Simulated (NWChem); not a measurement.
C₂H₅BCl₂; SMILES CCB(Cl)Cl

```xyz
10

B     -0.0922     0.1878     0.0026
Cl     1.5961    -0.2905     0.0011
Cl    -0.4474     1.9098    -0.0031
C     -1.2578    -0.8531     0.0120
C     -0.8919    -2.3308    -0.0099
H     -1.9139    -0.5910    -0.8399
H     -1.8775    -0.6092     0.8964
H     -0.2752    -2.6058     0.8591
H     -0.3128    -2.5888    -0.9095
H     -1.7893    -2.9674     0.0028
```
Atoms are numbered in this order, from 1.

Program: NWChem. Pople sets run with spherical d functions. The geometry was optimised at PBE0/def2-SVP.

For level PBE0/6-31G*:

```
Property                     Value
---------------------------  -----
highest occupied level (eV)  -8.83
orbital gap (eV)              7.74
dipole (D)                    1.70
```

Task: Estimate the same quantities for level BLYP/6-31G*.

Result: 
- highest occupied level (eV): -7.17
- orbital gap (eV): 5.41
- dipole (D): 1.56
